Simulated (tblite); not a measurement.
# C4H12NPSi2: the cost of one run

Computed with tblite 0.8.0 and PySCF 2.14.0, with density-fitted response routines of our own, on a single molecule in the gas phase. Atoms are numbered from 0 throughout.

## Step 1: The starting structure

20 atoms, charge 0, multiplicity 1; geometry from: force field or distance geometry start.

Bonds of the start (Å): C0–C1 1.34, C1–C2 1.47, C2–C3 1.34, C3–N4 1.43, N4–Si5 1.80, N4–Si6 1.79, Si6–P7 2.18, C0–H8 1.09, C0–H9 1.07, C1–H10 1.07, C2–H11 1.09, C3–H12 1.06, Si5–H13 1.45, Si5–H14 1.49, Si5–H15 1.47, Si6–H16 1.47, Si6–H17 1.47, P7–H18 1.46, P7–H19 1.48.

## Step 2: Relaxing the molecule with GFN2-xTB

Job settings and geometry (Å):

```
{"job": {"kind": "relax", "xc": "GFN2-xTB", "basis": "xTB"}, "charge": 0, "multiplicity": 1}
C     -3.478100    -1.278200    -0.335500
C     -2.479700    -0.716500    -1.023900
C     -1.356200    -0.231800    -0.217500
C     -0.287600     0.356400    -0.768200
N      0.710300     0.775100     0.168300
Si     0.631200     2.495600     0.697400
Si     1.996800    -0.307300     0.772700
P      2.750700    -1.718800    -0.709700
H     -3.346500    -1.292200     0.748700
H     -4.359500    -1.673900    -0.796200
H     -2.523600    -0.664800    -2.096400
H     -1.415700    -0.336000     0.870500
H     -0.209600     0.471200    -1.820400
H      0.298600     3.395200    -0.391900
H     -0.395800     2.503800     1.777500
H      1.880600     2.869000     1.365400
H      1.366200    -1.083300     1.856900
H      3.131300     0.482200     1.274300
H      3.899100    -1.091300    -1.365700
H      3.182300    -2.943900    -0.009400
```

Run with:

```bash
OMP_NUM_THREADS=1 python probes_run.py task.json out
```

The driver reads the jobs from task.json and runs them one after another.

Q: Estimate the wall time and peak memory of this first job on 1 thread of Arm Neoverse N1, shared host.

About 3.4 s, with a peak of 0.18 GiB.
